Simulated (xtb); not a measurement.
**GFN2-xTB run of C2H6BCl (BMe2Cl)**

Aim: the vertical singlet–triplet gap of C2H6BCl (BMe2Cl) at GFN2-xTB, from 2 runs. 

Program for the calculation: xtb 6.7.1.

13 further runs of the same task are left out: 13 set aside as unsound or not needed.

### 1 The system as given

C2H6BCl has 10 atoms, charge 0, and is taken as a singlet. As SMILES, `CB(C)Cl`. Geometry: relaxed at GFN2-xTB.

Bond lengths: B1–C2 1.580 Å, B1–C6 1.580 Å, B1–Cl10 1.713 Å, C2–H3 1.091 Å, C2–H4 1.088 Å, C2–H5 1.088 Å, C6–H7 1.091 Å, C6–H8 1.088 Å, C6–H9 1.088 Å. Some angles: C2–B1–C6 121.8°, C2–B1–Cl10 119.1°, C6–B1–Cl10 119.1°, B1–C2–H3 109.2°, B1–C2–H4 112.6°, B1–C2–H5 113.4°, B1–C6–H7 109.2°, B1–C6–H8 112.5°, B1–C6–H9 113.4°, H3–C2–H4 106.3°.

### 2 Energy and gradient at GFN2-xTB

Contents of coord:

```
$coord
     -0.537438109844     -0.918936019883     -0.000699198666  b
      2.447138639607     -0.982279639580     -0.010166726550  c
      3.133543859854     -0.942822158098      1.934153585816  h
      3.268886044900      0.654223184345     -0.944579603394  h
      3.223570412432     -2.681143425619     -0.869122839238  h
     -2.057477112709      1.651204893176      0.009902164893  c
     -2.331695270653      2.286530816275     -1.932490626826  h
     -1.046227971638      3.159036265276      0.973738077497  h
     -3.930195702213      1.488518371106      0.841684015908  h
     -2.170104789736     -3.714332286997     -0.002418849440  cl
$end
```

Started as:

```console
$ xtb --json --gfn 2 --grad --parallel 1 -- coord > coord.out
```

What it wrote:

```text
* xtb version 6.7.1
[...]
          :  # basis functions                  28          :
[...]
          :  # electrons                        24          :
[...]
          :  Hamiltonian                  GFN2-xTB          :
[...]
          :  net charge                          0          :
          :  unpaired electrons                  0          :
[...]
   *** convergence criteria satisfied after 13 iterations ***
[...]
         ::                     SUMMARY                     ::
         :::::::::::::::::::::::::::::::::::::::::::::::::::::
         :: total energy             -13.150211804232 Eh    ::
         :: gradient norm              0.000912812705 Eh/a0 ::
         :: HOMO-LUMO gap              4.383132570063 eV    ::
         ::.................................................::
         :: SCC energy               -13.283672706062 Eh    ::
         :: -> isotropic ES            0.031598927215 Eh    ::
         :: -> anisotropic ES          0.002398722902 Eh    ::
         :: -> anisotropic XC          0.003752705807 Eh    ::
         :: -> dispersion             -0.004539978939 Eh    ::
         :: repulsion energy           0.133460901830 Eh    ::
         :: add. restraining           0.000000000000 Eh    ::
         :: total charge               0.000000000000 e     ::
         :::::::::::::::::::::::::::::::::::::::::::::::::::::
[...]
        12        2.0000           -0.3985171             -10.8442 (HOMO)
        13                         -0.2374399              -6.4611 (LUMO)
[...]
     #   Z          covCN         q      C6AA      α(0)
     1   5 b        2.621     0.334    16.917     6.957
     2   6 c        3.681    -0.200    24.693     7.117
     3   1 h        0.924     0.061     2.189     2.314
     4   1 h        0.925     0.046     2.369     2.407
     5   1 h        0.925     0.049     2.328     2.386
     6   6 c        3.681    -0.200    24.694     7.117
     7   1 h        0.924     0.061     2.190     2.314
     8   1 h        0.925     0.046     2.365     2.405
     9   1 h        0.925     0.049     2.331     2.387
    10  17 cl       0.839    -0.247   106.906    15.817
[...]
molecular dipole:
                 x           y           z       tot (Debye)
 q only:        0.395       0.674       0.001
   full:        0.375       0.639       0.001       1.883
molecular quadrupole (traceless):
[...]
          | TOTAL ENERGY              -13.150211804232 Eh   |
          | GRADIENT NORM               0.000912812705 Eh/α |
          | HOMO-LUMO GAP               4.383132570063 eV   |
           -------------------------------------------------
[...]
```

Standard error:

```text
normal termination of xtb
```

Run time: 0.047 s. Hardware: 1 thread of Intel Xeon Platinum 8259CL at 2.50GHz (Skylake/Cascade Lake), shared host.

### 3 The triplet, same level

Contents of struc.xyz:

```xyz
10

B     -0.28440    -0.48628    -0.00037
C      1.29497    -0.51980    -0.00538
H      1.65820    -0.49892     1.02351
H      1.72982     0.34620    -0.49985
H      1.70584    -1.41880    -0.45992
C     -1.08877     0.87378     0.00524
H     -1.23388     1.20998    -1.02263
H     -0.55364     1.67169     0.51528
H     -2.07977     0.78769     0.44540
Cl    -1.14837    -1.96554    -0.00128
```

Started as:

```console
$ xtb struc.xyz --grad -c 0 --uhf 2 --gfn 2 | tee run.log
```

What it wrote:

```text
* xtb version 6.7.1
[...]
          :  # basis functions                  28          :
[...]
          :  # electrons                        24          :
[...]
          :  Hamiltonian                  GFN2-xTB          :
[...]
          :  net charge                          0          :
          :  unpaired electrons                  2          :
[...]
   *** convergence criteria satisfied after 14 iterations ***
[...]
         ::                     SUMMARY                     ::
         :::::::::::::::::::::::::::::::::::::::::::::::::::::
         :: total energy             -12.966116397907 Eh    ::
         :: gradient norm              0.047725897596 Eh/a0 ::
         :: HOMO-LUMO gap              4.502563065736 eV    ::
         ::.................................................::
         :: SCC energy               -13.099577299740 Eh    ::
         :: -> isotropic ES            0.030265746330 Eh    ::
         :: -> anisotropic ES          0.002479506993 Eh    ::
         :: -> anisotropic XC          0.004315256126 Eh    ::
         :: -> dispersion             -0.004607383664 Eh    ::
         :: repulsion energy           0.133460901833 Eh    ::
         :: add. restraining           0.000000000000 Eh    ::
         :: total charge               0.000000000661 e     ::
         :::::::::::::::::::::::::::::::::::::::::::::::::::::
[...]
        13        1.0000           -0.1885157              -5.1298 (HOMO)
        14                         -0.0230496              -0.6272 (LUMO)
[...]
     #   Z          covCN         q      C6AA      α(0)
     1   5 B        2.621     0.141    19.659     7.500
     2   6 C        3.681    -0.128    23.194     6.897
     3   1 H        0.924     0.037     2.485     2.465
     4   1 H        0.925     0.040     2.446     2.446
     5   1 H        0.925     0.044     2.399     2.422
     6   6 C        3.681    -0.128    23.195     6.898
     7   1 H        0.924     0.037     2.484     2.465
     8   1 H        0.925     0.040     2.446     2.446
     9   1 H        0.925     0.044     2.397     2.421
    10  17 Cl       0.839    -0.128   103.072    15.531
[...]
molecular dipole:
                 x           y           z       tot (Debye)
 q only:        0.239       0.411       0.000
   full:        0.276       0.473       0.000       1.393
molecular quadrupole (traceless):
[...]
          | TOTAL ENERGY              -12.966116397907 Eh   |
          | GRADIENT NORM               0.047725897596 Eh/α |
          | HOMO-LUMO GAP               4.502563065736 eV   |
           -------------------------------------------------
[...]
```

Standard error:

```text
normal termination of xtb
```

It took 0.047 s on 1 thread of Intel Xeon Platinum 8259CL at 2.50GHz (Skylake/Cascade Lake), shared host.

### 4 Outcome

At GFN2-xTB:

| quantity | value |
| --- | --- |
| singlet: total energy | -13.15021 Eh |
| singlet: dipole moment | 1.88 D |
| singlet: HOMO energy | -10.84 eV |
| singlet: LUMO energy | -6.46 eV |
| singlet: HOMO–LUMO gap | 4.38 eV |
| singlet: dispersion energy | -11.92 kJ/mol |
| singlet: largest force on an atom | 0.022 eV/Å |
| singlet: mean polarisability (D4 model) | 51.2 bohr³ |
| triplet: total energy | -12.96612 Eh |
| triplet: dipole moment | 1.39 D |
| triplet: HOMO energy (partly filled) | -5.13 eV |
| triplet: LUMO energy | -0.63 eV |
| triplet: dispersion energy | -12.10 kJ/mol |
| triplet: largest force on an atom | 1.427 eV/Å |
| triplet: mean polarisability (D4 model) | 51.5 bohr³ |
| vertical energy of the triplet above the singlet | 5.009 eV |

What this shows: The method runs without spin polarisation, so open shells lack the exchange term that lowers high spin: such gaps come out too high and can have the wrong sign. At this shape the triplet lies 5.01 eV (483 kJ/mol) above the singlet. Mulliken charges (singlet) run from -0.25 on Cl10 to +0.33 on B1.
